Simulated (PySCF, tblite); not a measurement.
**C₄H₉B₂NO₃: geometry, infrared bands and NMR shifts**

What infrared bands and NMR shifts should C₄H₉B₂NO₃ (`COB(OC)[B@-]1(O)CC#[N+]1`) show?

Programs: tblite 0.8.0 and PySCF 2.14.0, with density-fitted response routines of our own. Each step states its level of theory. These are calculated values for one molecule in the gas phase, unless marked as measured. Atoms are numbered from 0 throughout.

## 1. The molecule as given

19 atoms, charge 0, multiplicity 1; geometry from: force field or distance geometry start.

Bonds of the start (Å): C0–O1 1.43, O1–B2 1.46, B2–O3 1.48, O3–C4 1.40, B2–B5 1.70, B5–O6 1.48, B5–C7 1.62, C7–C8 1.43, C8–N9 1.14, N9–B5 1.52, C0–H10 1.11, C0–H11 1.12, C0–H12 1.10, C4–H13 1.11, C4–H14 1.11, C4–H15 1.11, O6–H16 0.99, C7–H17 1.10, C7–H18 1.12.

## 2. Optimising the geometry with GFN2-xTB

Job settings and geometry (Å):

```
{"job": {"kind": "relax", "xc": "GFN2-xTB", "basis": "xTB"}, "charge": 0, "multiplicity": 1}
C     -0.113900    -1.892400     2.602800
O     -1.165300    -1.521500     1.714900
B     -0.657400    -0.480800     0.817800
O      0.024700    -0.847700    -0.439600
C     -0.938900    -1.080300    -1.426200
B     -0.931900     1.160900     1.183900
O     -0.286400     1.566800     2.456800
C     -2.477600     1.644300     1.113000
C     -1.679700     2.325100     0.146100
N     -0.562300     2.109600     0.056600
H      0.180300    -1.040100     3.252200
H     -0.499900    -2.695200     3.274000
H      0.750900    -2.301100     2.065600
H     -1.516900    -0.156900    -1.661300
H     -0.414200    -1.358100    -2.364300
H     -1.621900    -1.918700    -1.155900
H      0.690900     1.555300     2.294200
H     -2.826800     2.294200     1.933300
H     -3.193700     0.926600     0.648800
```

Launch:

```
$ OMP_NUM_THREADS=1 python probes_run.py task.json out
```

The driver reads the jobs from task.json and runs them one after another.

The program printed:

```text
step      E/eV     max force
  0    -833.96701    8.800
  1    -834.04958    8.664
  2    -834.80593    3.635
  3    -834.95378    5.515
  4    -835.10928    1.368
  5    -835.21222    1.159
  6    -835.36870    3.039
  7    -835.48636    3.071
  8    -835.73975    3.064
  9    -835.85000    3.133
 10    -835.96694    1.473
 11    -836.15089    2.239
 12    -836.25936    1.756
 13    -836.41743    1.227
 14    -836.54682    0.741
 15    -836.66220    1.318
 16    -836.81817    1.605
 17    -836.91792    3.068
 18    -837.03734    1.952
 19    -837.12874    0.716
 20    -837.20435    0.991
 21    -837.26648    1.174
 22    -837.34387    0.793
 23    -837.38801    0.624
 24    -837.41825    0.533
 25    -837.46612    1.127
 26    -837.52911    0.651
 27    -837.58508    0.473
 28    -837.60645    0.550
 29    -837.62892    0.485
 30    -837.65424    0.447
 31    -837.67801    0.371
 32    -837.69880    0.671
 33    -837.71369    0.488
 34    -837.72556    0.354
 35    -837.73474    0.220
 36    -837.74823    0.263
 37    -837.76107    0.289
 38    -837.77373    0.270
 39    -837.78380    0.237
 40    -837.79266    0.302
 41    -837.80086    0.315
 42    -837.80902    0.329
 43    -837.81869    0.240
 44    -837.82997    0.332
 45    -837.83954    0.513
 46    -837.85094    0.594
 47    -837.86084    0.441
 48    -837.86803    0.195
 49    -837.87290    0.175
 50    -837.87759    0.184
 51    -837.88260    0.139
 52    -837.88727    0.140
 53    -837.89094    0.200
 54    -837.89399    0.234
 55    -837.89738    0.231
 56    -837.90151    0.198
 57    -837.90586    0.150
 58    -837.90965    0.144
 59    -837.91286    0.116
 60    -837.91549    0.119
 61    -837.91778    0.095
 62    -837.91955    0.122
 63    -837.92104    0.135
 64    -837.92239    0.086
 65    -837.92369    0.082
 66    -837.92499    0.094
 67    -837.92638    0.081
 68    -837.92782    0.133
 69    -837.92901    0.079
 70    -837.92983    0.077
 71    -837.93036    0.055
 72    -837.93085    0.046
 73    -837.93131    0.042
 74    -837.93171    0.040
 75    -837.93209    0.046
 76    -837.93252    0.055
 77    -837.93303    0.062
 78    -837.93351    0.063
 79    -837.93390    0.064
 80    -837.93421    0.066
 81    -837.93457    0.065
 82    -837.93502    0.058
 83    -837.93553    0.059
 84    -837.93602    0.066
 85    -837.93651    0.063
 86    -837.93711    0.063
 87    -837.93794    0.077
 88    -837.93892    0.078
 89    -837.93991    0.080
 90    -837.94078    0.085
 91    -837.94161    0.087
 92    -837.94258    0.118
 93    -837.94365    0.112
 94    -837.94476    0.091
 95    -837.94562    0.068
 96    -837.94643    0.075
 97    -837.94715    0.074
 98    -837.94783    0.051
 99    -837.94813    0.035
100    -837.94837    0.047
101    -837.94856    0.042
102    -837.94879    0.042
103    -837.94903    0.053
104    -837.94928    0.045
105    -837.94959    0.044
106    -837.94995    0.048
107    -837.95030    0.037
108    -837.95056    0.038
109    -837.95072    0.049
110    -837.95090    0.057
111    -837.95113    0.066
112    -837.95139    0.069
113    -837.95162    0.044
114    -837.95181    0.031
115    -837.95197    0.025
116    -837.95208    0.029
117    -837.95217    0.035
118    -837.95225    0.024
119    -837.95236    0.025
120    -837.95250    0.038
121    -837.95270    0.047
122    -837.95290    0.047
123    -837.95308    0.031
124    -837.95326    0.030
125    -837.95343    0.038
126    -837.95357    0.020
127    -837.95367    0.040
128    -837.95375    0.031
129    -837.95385    0.033
130    -837.95399    0.040
131    -837.95409    0.044
132    -837.95417    0.031
133    -837.95421    0.021
134    -837.95424    0.015
135    -837.95426    0.013
136    -837.95428    0.010
137    -837.95430    0.009
```

Along the way: (not every step is listed)

```tsv
step	energy from step 0 (eV)	largest force (eV/Å)
0	0.0000	8.8004
1	-0.0826	8.6637
2	-0.8389	3.6347
3	-0.9868	5.5147
4	-1.1423	1.3684
5	-1.2452	1.1591
6	-1.4017	3.0385
7	-1.5194	3.0710
8	-1.7727	3.0641
20	-3.2373	0.9907
32	-3.7318	0.6705
44	-3.8630	0.3324
56	-3.9345	0.1982
68	-3.9608	0.1330
80	-3.9672	0.0659
92	-3.9756	0.1177
104	-3.9823	0.0454
116	-3.9851	0.0294
128	-3.9867	0.0310
132	-3.9872	0.0313
133	-3.9872	0.0211
134	-3.9872	0.0154
135	-3.9873	0.0134
136	-3.9873	0.0103
137	-3.9873	0.0092
```

Distances of close pairs at the start and the end, largest changes first:

```tsv
bond	before (Å)	after (Å)	change (Å)
B5–N9	1.519	3.452	+1.933
B5–C8	1.730	2.479	+0.749
B5–O6	1.484	1.340	-0.144
B2–O3	1.477	1.350	-0.127
O1–B2	1.465	1.375	-0.090
O6–H16	0.991	0.957	-0.033
C0–O1	1.425	1.401	-0.025
C4–H13	1.114	1.090	-0.024
```

The end geometry stands in the next job.

## 3. Infrared spectrum with GFN2-xTB

Job settings and geometry (Å):

```
{"job": {"kind": "ir", "xc": "GFN2-xTB", "basis": "xTB"}, "charge": 0, "multiplicity": 1}
C     -0.254369    -1.967080     2.546019
O     -0.462209    -1.697165     1.187313
B     -0.733108    -0.452017     0.670682
O     -0.924491    -0.385455    -0.664307
C     -0.848011    -1.506354    -1.519548
B     -0.852409     1.006958     1.557451
O      0.045997     1.476631     2.433067
C     -2.114648     1.999909     1.365108
C     -1.899136     2.784897     0.183299
N     -1.717816     3.427098    -0.746483
H     -0.719378    -1.214293     3.190052
H     -0.686325    -2.944797     2.769265
H      0.819606    -2.004857     2.756856
H     -1.389108    -1.258026    -2.432969
H      0.195563    -1.722216    -1.760652
H     -1.288388    -2.387064    -1.048560
H      0.851767     0.981489     2.581876
H     -2.208395     2.691390     2.205627
H     -3.054995     1.461088     1.238364
```

The program printed:

```text
mode    cm-1     km/mol
  1     -10.3      0.99
  2      21.8      2.88
  3      29.4      0.77
  4      76.9      0.76
  5     101.1      2.12
  6     102.5      0.12
  7     124.2      4.00
  8     163.7      3.74
  9     173.8      3.32
 10     229.0      7.10
 11     278.7     11.26
 12     338.0      3.28
 13     379.2      4.96
 14     417.8      3.60
 15     443.8     15.63
 16     545.7     48.31
 17     583.8     12.13
 18     609.8     10.97
 19     670.9    120.44
 20     817.9      3.86
 21     867.9     77.10
 22     990.5     61.24
 23    1003.9     24.29
 24    1006.7    156.31
 25    1065.9     57.24
 26    1099.8     98.42
 27    1122.6      8.00
 28    1133.9     22.27
 29    1140.4      3.02
 30    1149.2     20.05
 31    1182.7    123.71
 32    1197.4    251.93
 33    1235.5    322.03
 34    1298.6    185.25
 35    1397.3      7.54
 36    1413.7      6.41
 37    1415.1      1.80
 38    1463.2      4.06
 39    1474.3      5.33
 40    1480.9      1.91
 41    1485.7      6.50
 42    2401.9    287.28
 43    2927.4     43.89
 44    2937.8     45.44
 45    2955.3     34.48
 46    2973.0     19.92
 47    2973.2     26.80
 48    2977.9     28.97
 49    2982.8     14.46
 50    2992.5     21.79
 51    3600.7      8.10
```

The strongest bands and the atoms that carry them (share of the mass-weighted mode):

```tsv
cm⁻¹	km/mol	atoms
671	120.4	H16 83 %, O6 10 %
1007	156.3	B2 34 %, C0 17 %, O1 11 %, C4 11 %
1100	98.4	H17 26 %, B5 24 %, H16 19 %
1183	123.7	C7 36 %, H17 30 %, H18 27 %
1197	251.9	O1 37 %, B2 27 %, C0 14 %
1236	322.0	B2 41 %, O3 37 %
1299	185.2	B5 58 %, O6 23 %
2402	287.3	C8 60 %, N9 39 %
```

The optimised geometry no longer has the bonds of the starting formula, so what follows describes that rearranged structure.

## 4. NMR shieldings: PBE0/pcSseg-1

Same as in step 3 but for these lines:

```diff
@@ -1,2 +1,2 @@
-{"job": {"kind": "ir", "xc": "GFN2-xTB", "basis": "xTB"}, "charge": 0, "multiplicity": 1}
+{"job": {"kind": "nmr", "xc": "PBE0", "basis": "pcSseg-1"}, "charge": 0, "multiplicity": 1}
 C     -0.254369    -1.967080     2.546019
```

Level: GIAO PBE0/pcSseg-1 NMR shielding, non-relativistic, gas phase.

The program printed:

```text
coarse grid: 16416 points
cycle   1  E = -487.1842409320  dE =  1.391e+00  |g| = 1.009e+00  |ddm| = 3.865e+00
cycle   2  E = -486.8523396790  dE =  3.319e-01  |g| = 1.665e+00  |ddm| = 2.004e+00
cycle   3  E = -487.3642483542  dE = -5.119e-01  |g| = 2.498e-01  |ddm| = 1.341e+00
cycle   4  E = -487.3753911173  dE = -1.114e-02  |g| = 1.183e-01  |ddm| = 2.289e-01
cycle   5  E = -487.3781516873  dE = -2.761e-03  |g| = 2.501e-02  |ddm| = 9.011e-02
cycle   6  E = -487.3782858913  dE = -1.342e-04  |g| = 6.371e-03  |ddm| = 2.299e-02
cycle   7  E = -487.3782924549  dE = -6.564e-06  |g| = 2.412e-03  |ddm| = 5.459e-03
final grid: 160216 points
cycle   8  E = -487.4631631450  dE = -4.567e-05  |g| = 1.300e-02  |ddm| = 2.947e-02
cycle   9  E = -487.4631304134  dE =  3.273e-05  |g| = 1.901e-02  |ddm| = 1.945e-02
cycle  10  E = -487.4631951871  dE = -6.477e-05  |g| = 1.588e-03  |ddm| = 1.187e-02
cycle  11  E = -487.4631957124  dE = -5.253e-07  |g| = 2.039e-04  |ddm| = 1.215e-03
cycle  12  E = -487.4631957158  dE = -3.374e-09  |g| = 1.697e-04  |ddm| = 2.929e-04
cycle  13  E = -487.4631957210  dE = -5.174e-09  |g| = 5.864e-05  |ddm| = 1.449e-04
cycle  14  E = -487.4631957217  dE = -7.331e-10  |g| = 1.468e-05  |ddm| = 4.621e-05
converged SCF energy = -487.4631957217

GIAO shielding tensors (ppm)
atom      isotropic    diamagn.    paramagn.     s11        s22        s33       span
  0 C      130.988     243.265    -112.277    104.114    106.234    182.615     78.501
  1 O      210.929     401.226    -190.296     23.797    269.539    339.451    315.654
  2 B       73.890     204.342    -130.452     63.871     66.593     91.206     27.335
  3 O      206.463     399.743    -193.280     58.856    219.592    340.942    282.086
  4 C      133.974     245.330    -111.356    105.114    115.317    181.490     76.376
  5 B       49.728     195.834    -146.105     -0.950     45.878    104.256    105.206
  6 O      114.446     384.850    -270.405    -77.118    119.987    300.468    377.587
  7 C      173.681     256.124     -82.443    157.528    178.955    184.559     27.031
  8 C       66.816     261.062    -194.246    -47.695    -42.959    291.102    338.796
  9 N      -29.835     341.860    -371.695   -200.866   -192.896    304.256    505.122
 10 H       27.849      28.958      -1.109     24.284     27.680     31.584      7.300
 11 H       27.629      27.366       0.262     23.542     25.794     33.549     10.007
 12 H       27.739      29.836      -2.097     24.272     25.201     33.744      9.472
 13 H       27.882      29.892      -2.010     23.510     26.442     33.693     10.183
 14 H       28.041      31.639      -3.598     24.106     25.790     34.227     10.121
 15 H       27.490      30.537      -3.047     23.377     26.604     32.489      9.111
 16 H       25.084      34.464      -9.380     21.400     23.462     30.389      8.989
 17 H       29.949      26.356       3.593     26.150     28.289     35.409      9.258
 18 H       29.758      29.596       0.162     27.368     27.601     34.305      6.938
```

It took 79 s on 1 thread of Arm Neoverse N1, shared host; peak memory 0.99 GiB.

Shifts follow as δ = σ(reference) − σ, with reference shieldings (ppm) from runs at the same level and on the same kind of geometry: ¹H TMS 31.72, ¹³C TMS 186.9, ¹⁵N NH3 267.7, ¹⁷O H2O 336.1, ¹¹B BF3·OEt2 100.1. The references are single molecules in the gas phase, so shifts against H2O, NH3, PH3, H3PO4 or CFCl3 are not on the usual liquid scales and can be off by tens of ppm. Each atom is listed at this fixed geometry, with no averaging over motion; a spectrum would average atoms that exchange fast.

```tsv
atoms	σ (ppm)	δ (ppm)
C8	66.8	120.1
C0	131.0	55.9
C4	134.0	53.0
C7	173.7	13.2
H16	25.08	6.63
H15	27.49	4.23
H11	27.63	4.09
H12	27.74	3.98
H10	27.85	3.87
H13	27.88	3.84
H14	28.04	3.68
H18	29.76	1.96
H17	29.95	1.77
O6	114.4	221.6
O3	206.5	129.6
O1	210.9	125.1
B5	49.7	50.3
B2	73.9	26.2
N9	-29.8	297.6
```

The run also stored atomic charges by several schemes (e):

```tsv
atoms	Mulliken	IAO	Hirshfeld	ESP fit
C0	-0.03	-0.20	-0.03	-0.27
O1	-0.52	-0.40	-0.17	-0.30
B2	0.44	0.33	0.17	0.47
O3	-0.50	-0.38	-0.17	-0.39
C4	-0.01	-0.20	-0.03	-0.18
B5	0.36	0.28	0.17	0.38
O6	-0.37	-0.48	-0.22	-0.59
C7	-0.39	-0.45	-0.12	-0.49
C8	0.01	0.16	0.08	0.42
N9	-0.26	-0.27	-0.25	-0.51
```

Mayer bond orders: C0–O1 0.90, O1–B2 1.10, B2–O3 1.21, O3–C4 0.87, B2–B5 0.99, B5–O6 1.32, B5–C7 0.86, C7–C8 1.06, C8–N9 3.04, N9–B5 0.02.


## 5. What came out

| quantity | value |
| --- | --- |
| strongest single infrared mode (GFN2-xTB) | 1236 cm⁻¹, 322 km/mol |
| zero-point energy (GFN2-xTB) | 87.9 kcal/mol |
| ¹³C shifts against TMS (PBE0/pcSseg-1) | 120.1, 55.9, 53.0, 13.2 ppm |
| ¹H shifts against TMS (PBE0/pcSseg-1) | 6.63, 4.23, 4.09, 3.98, 3.87, 3.84, 3.68, 1.96, 1.77 ppm |
| ¹⁷O shifts against H2O (PBE0/pcSseg-1) | 221.6, 129.6, 125.1 ppm |
| ¹¹B shifts against BF3·OEt2 (PBE0/pcSseg-1) | 50.3, 26.2 ppm |
| ¹⁵N shifts against NH3 (PBE0/pcSseg-1) | 297.6 ppm |

In words: Relaxing lowered the energy by 3.987 eV in 137 steps; the close pair that moved most is B5–N9, from 1.519 to 3.452 Å. The lowest mode is slightly imaginary (10i cm⁻¹), a soft motion within the noise of the Hessian, so the minimum is not strictly shown. The strongest single mode, at 1236 cm⁻¹, moves mainly B2 and O3. Unscaled tight-binding wavenumbers are off by several per cent, some by more. Its intensities can rank the bands wrongly. The structure rearranged or came apart on optimisation; the results belong to the end geometry, not to the formula as drawn. Shifts at one fixed geometry are not the observed spectrum, which averages over the motion. At PBE0/pcSseg-1: Shielding is most anisotropic at N9 (span 505 ppm, paramagnetic term -372 ppm).
